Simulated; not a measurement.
# Ta2Al3: from a guess to a relaxed structure, part 2 of 2

Aim: relax a trial structure of Ta2Al3 and see where it ends.

DFT PBE, scalar-relativistic, plane waves, PAW. The steps go on from the part before.

## (4) Full relaxation

The end of the coarse run is made exact in the group found at a tolerance of 0.06 Å and reduced to its primitive cell.

Contents of input.yaml:

```yaml
crystal:
  lattice:
    - [6.1507772252, 0.0, 0.0]
    - [0.0, 6.1507772252, 0.0]
    - [0.0, 0.0, 6.1507772252]
  atoms:
    - { symbol: Ta, position: [0.25, 0.25, 0.25] }
    - { symbol: Ta, position: [0.25, 0.75, 0.75] }
    - { symbol: Ta, position: [0.75, 0.75, 0.25] }
    - { symbol: Ta, position: [0.75, 0.25, 0.75] }
    - { symbol: Al, position: [0.5, 0.0, 0.0] }
    - { symbol: Al, position: [0.5, 0.0, 0.5] }
    - { symbol: Al, position: [0.0, 0.5, 0.0] }
    - { symbol: Al, position: [0.5, 0.5, 0.0] }
    - { symbol: Al, position: [0.0, 0.5, 0.5] }
    - { symbol: Al, position: [0.0, 0.0, 0.5] }
basis:
  ecutwfc: 420
kpoints:
  mp_grid: { grid: [6, 6, 6] }
hamiltonian:
  xc: pbe
scf:
  occupations: { method: gaussian, width: 0.1 }
output:
  forces: true
  stress: true
  eigenvalues: true
relax:
  adjacent_minimum: "off"
  f_tol: 0.01
  max_steps: 80
  cell: { stress_tol: 0.05 }
```

On the command line:

```console
> dft run input.yaml --threads 1 --pin off --max-ram 2560MiB --backend cpu --events-out ev --progress --plain --runs-dir out
```

Standard output, cut to the lines that bear on the results:

```text
Warning: RAYON_NUM_THREADS=1 ignored (pool sized by the plan → 1); use --threads N
[...]
Pseudopotentials: kind: paw
Pseudopotential: Ta, paw, valence charge 13, recommended cutoff 420 eV (normal), Ta.paw
Pseudopotential: Al, paw, valence charge 3, recommended cutoff 420 eV (normal), Al.paw
Functional definition: PBE
[...]
Crystal: 10 atoms, lattice volume = 232.697 Å³
Basis set: ecut = 420 eV, 4553 PW (Γ), exchange–correlation on 90×90×90 points (8 copies of the dense FFT grid, shifted against one another)
Bands: 45, of which v1, the nominal top of the filled ones, is band 35 counted from 1 (34 counted from 0)
Symmetry: 48 space group operations
Space group: Pn-3m (ITA 224), of the structure as read, at distance tolerance 6.2e-5 Å
k-points: 20 of 216
[...]
SCF iter   1: F=—  HF=-42942.294805 eV  |F-HF|=—  |Δ(HF+E_count)|=         —  Δρ=4.40e-3  dr2=6.17e-2  ethr=1.77e-3  ⟨swp⟩=6.3  Hψ=3790  notcnv=0
[...]
       -0.044157      -0.000000       0.000000
       -0.000000      -0.044157       0.000000
       -0.000000       0.000000      -0.044157
  P = ⅓ Tr σ = -0.0442 GPa (-0.442 kbar)
--- Band table (eV; the first three rows and the last of 20) ---
[...]
--- Relaxed structure (1 steps of the walk, 1 accepted, 1 SCFs on fresh bases) ---
  F+E_penalty+E_count = -42942.28253432 eV   max|allowed force component| = 4.626e-18 eV/Å   (the final SCF, on the basis selected at the relaxed cell)
  cell:  # Å, volume = 232.6966 Å³
    - [6.1507772252, 0.0, 0.0]
    - [0.0, 6.1507772252, 0.0]
    - [0.0, 0.0, 6.1507772252]
  atoms:
    - { symbol: Ta, position: [0.25, 0.25, 0.25] }
    - { symbol: Ta, position: [0.25, 0.75, 0.75] }
    - { symbol: Ta, position: [0.75, 0.75, 0.25] }
    - { symbol: Ta, position: [0.75, 0.25, 0.75] }
    - { symbol: Al, position: [0.5, 0.0, 0.0] }
    - { symbol: Al, position: [0.5, 0.0, 0.5] }
    - { symbol: Al, position: [0.0, 0.5, 0.0] }
    - { symbol: Al, position: [0.5, 0.5, 0.0] }
    - { symbol: Al, position: [0.0, 0.5, 0.5] }
    - { symbol: Al, position: [0.0, 0.0, 0.5] }
```

It took 31 s on 1 thread of Arm Neoverse V1, shared host; peak memory 0.52 GiB.

Relaxation path:

| step | E - E(step 1) (eV/cell) | largest force component (eV/Å) | pressure (GPa) | volume (Å³) |
| --- | --- | --- | --- | --- |
| 1 | 0.0000 | 0.0000 | -0.04 | 232.70 |
| 2 | 0.0000 | 0.0000 | -0.04 | 232.70 |

Step 1 is the start. Step 2 repeats the geometry before it on a plane-wave basis chosen anew for that cell, so its energy need not be comparable with the rows above.

|  | before | after | change |
| --- | --- | --- | --- |
| a (Å) | 6.151 | 6.151 | 0.0 % |
| b (Å) | 6.151 | 6.151 | 0.0 % |
| c (Å) | 6.151 | 6.151 | 0.0 % |
| volume (Å³/atom) | 23.27 | 23.27 | 0.0 % |
| shortest distance (Å) | 2.663 | 2.663 | 0.0 % |
| space group (0.01 Å) | Pn-3m | Pn-3m | same |

Forces and stress were held to the start's 48 operations: a distortion of lower symmetry was not tested.

## (5) Variant: mp_grid.shift [0.5, 0.5, 0.5], xc rpbe

input.yaml: that of step 4 with these lines changed.

```diff
@@ -19,5 +19,5 @@
 kpoints:
-  mp_grid: { grid: [6, 6, 6] }
+  mp_grid: { grid: [6, 6, 6], shift: [0.5, 0.5, 0.5] }
 hamiltonian:
-  xc: pbe
+  xc: rpbe
 scf:
@@ -26,8 +26,3 @@
   forces: true
+  eigenvalues: true
   stress: true
-  eigenvalues: true
-relax:
-  adjacent_minimum: "off"
-  f_tol: 0.01
-  max_steps: 80
-  cell: { stress_tol: 0.05 }
```

On the command line:

```console
> dft run input.yaml --threads 1 --pin off --max-ram 2560MiB --backend cpu --events-out ev --progress --plain --runs-dir out
```

Standard output, cut to the lines that bear on the results:

```text
Warning: RAYON_NUM_THREADS=1 ignored (pool sized by the plan → 1); use --threads N
[...]
Pseudopotentials: kind: paw
Pseudopotential: Ta, paw, valence charge 13, recommended cutoff 420 eV (normal), Ta.paw
Pseudopotential: Al, paw, valence charge 3, recommended cutoff 420 eV (normal), Al.paw
Functional definition: RPBE
[...]
Crystal: 10 atoms, lattice volume = 232.697 Å³
Basis set: ecut = 420 eV, 4553 PW (Γ), exchange–correlation on 90×90×90 points (8 copies of the dense FFT grid, shifted against one another)
Bands: 45, of which v1, the nominal top of the filled ones, is band 35 counted from 1 (34 counted from 0)
Symmetry: 48 space group operations
Space group: Pn-3m (ITA 224), of the structure as read, at distance tolerance 6.2e-5 Å
k-points: 10 of 216
[...]
SCF iter   1: F=—  HF=-43010.359710 eV  |F-HF|=—  |Δ(HF+E_count)|=         —  Δρ=4.56e-3  dr2=6.33e-2  ethr=1.77e-3  ⟨swp⟩=6.2  Hψ=1917  notcnv=0
[...]
SCF converged after 7 iterations
Free energy (F): -43010.350750 eV
[...]
E sigma→0 (E₀):  -43010.323305 eV
Entropy (-TS):   -0.054890 eV (-5.489 meV/atom)
Fermi energy:    7.923453 eV
[...]
--- Forces (eV/Å), atoms counted from 1 ---
  atom   1  Ta     0.00000000    -0.00000000     0.00000000
  atom   2  Ta     0.00000000     0.00000000     0.00000000
  atom   3  Ta     0.00000000    -0.00000000     0.00000000
  atom   4  Ta     0.00000000    -0.00000000     0.00000000
  atom   5  Al     0.00000000     0.00000000     0.00000000
  atom   6  Al     0.00000000     0.00000000     0.00000000
  atom   7  Al    -0.00000000    -0.00000000    -0.00000000
  atom   8  Al     0.00000000    -0.00000000     0.00000000
[...]
--- Stress (GPa, compression-positive) ---
        1.600284      -0.000000       0.000000
        0.000000       1.600284       0.000000
        0.000000       0.000000       1.600284
  P = ⅓ Tr σ = 1.6003 GPa (16.003 kbar)
--- Band table (eV; the first three rows and the last of 10) ---
[...]
```

Run time: 7.2 s. Hardware: 1 thread of Arm Neoverse V1, shared host; peak memory 0.46 GiB.

| run | ending | energy change | pressure (GPa) | gap (eV) | force (eV/Å) | cycles | time |
| --- | --- | --- | --- | --- | --- | --- | --- |
| step 4 | converged | - | 0.0 | 0.00 | 0.00 | - | 31 s |
| variant | converged | not comparable | 1.6 | 0.00 | 0.00 | 7 | 7.2 s |

After a change of functional the difference of the totals has no physical meaning; the pressure goes from 0.0 to 1.6 GPa. The k-point mesh changed too.

## (6) Outcome

This closing draws on all 2 parts. Changes of volume or cell count from the first structure of part 1.

```
                              quantity                                                                      value
symmetry at the end (tolerance 0.05 Å)                                                space group Pn-3m (No. 224)
                     conventional cell  a = 6.151 Å, b = 6.151 Å, c = 6.151 Å, α = 90.00°, β = 90.00°, γ = 90.00°
                                volume                                                              23.27 Å³/atom
              energy over the elements                                                              +1.18 eV/atom
                       gap on the mesh                                                               none (metal)
```

The space group Pn-3m (No. 224) is kept, and the volume per atom grows by 66.9 % from the first guess. The formation energy is positive, so the separate elements lie lower. No finished test with a distortion of lower symmetry is shown, so the end may be a saddle point. Spin-orbit coupling is left out for Ta.
